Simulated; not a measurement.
# TiCo: the cost of one run

Program: an electronic-structure code. Level of theory: DFT PBE, scalar-relativistic, plane waves, PAW. These are calculated values, not measurements.

## Step 1: The starting structure

Symmetry: P4/mmm, No. 123, tetragonal system. Conventional cell: a = 2.790 Å, b = 2.790 Å, c = 3.287 Å, α = 90.00°, β = 90.00°, γ = 90.00°. Around Ti (site symmetry 4/mmm) lie 8 Co at 2.57 Å and 4 Ti at 2.79 Å. Co (site symmetry 4/mmm) is surrounded by 8 Ti at 2.57 Å and 4 Co at 2.79 Å.

Coordinates:

```
CELL_PARAMETERS angstrom
2.79041 0.00000 0.00000
0.00000 2.79041 0.00000
0.00000 0.00000 3.28744
ATOMIC_POSITIONS crystal
Ti 0.50000 0.50000 0.50000
Co 0.00000 0.00000 0.00000
```

Recipe of the guess: species swapped into a database cell of TiIr (P4/mmm, No. 123), with Co on the Ir sites. The dimensions are guesses.

## Step 2: The guess as it stands, on a coarse mesh

input.yaml

```yaml
crystal:
  lattice:
    - [2.79041367, 0.0, 0.0]
    - [0.0, 2.79041367, 0.0]
    - [0.0, 0.0, 3.28744135]
  atoms:
    - { symbol: Ti, position: [0.5, 0.5, 0.5] }
    - { symbol: Co, position: [0.0, 0.0, 0.0], spin: 3.0 }
basis:
  ecutwfc: 420
kpoints:
  mp_grid: { grid: [6, 6, 6] }
hamiltonian:
  xc: pbe
scf:
  occupations: { method: gaussian, width: 0.1 }
  lower_state_search: "off"
output:
  forces: true
  stress: true
  eigenvalues: true
  populations: true
magnetization:
  spin_polarized: true
```

On the command line:

```console
dft run input.yaml --threads 1 --pin off --max-ram 2560MiB --backend cpu --events-out ev --progress --plain --runs-dir out
```

What time and memory should one allow on 1 thread of Intel Xeon at 2.70GHz, shared host?

About 6.1 s, with a peak of 0.34 GiB.
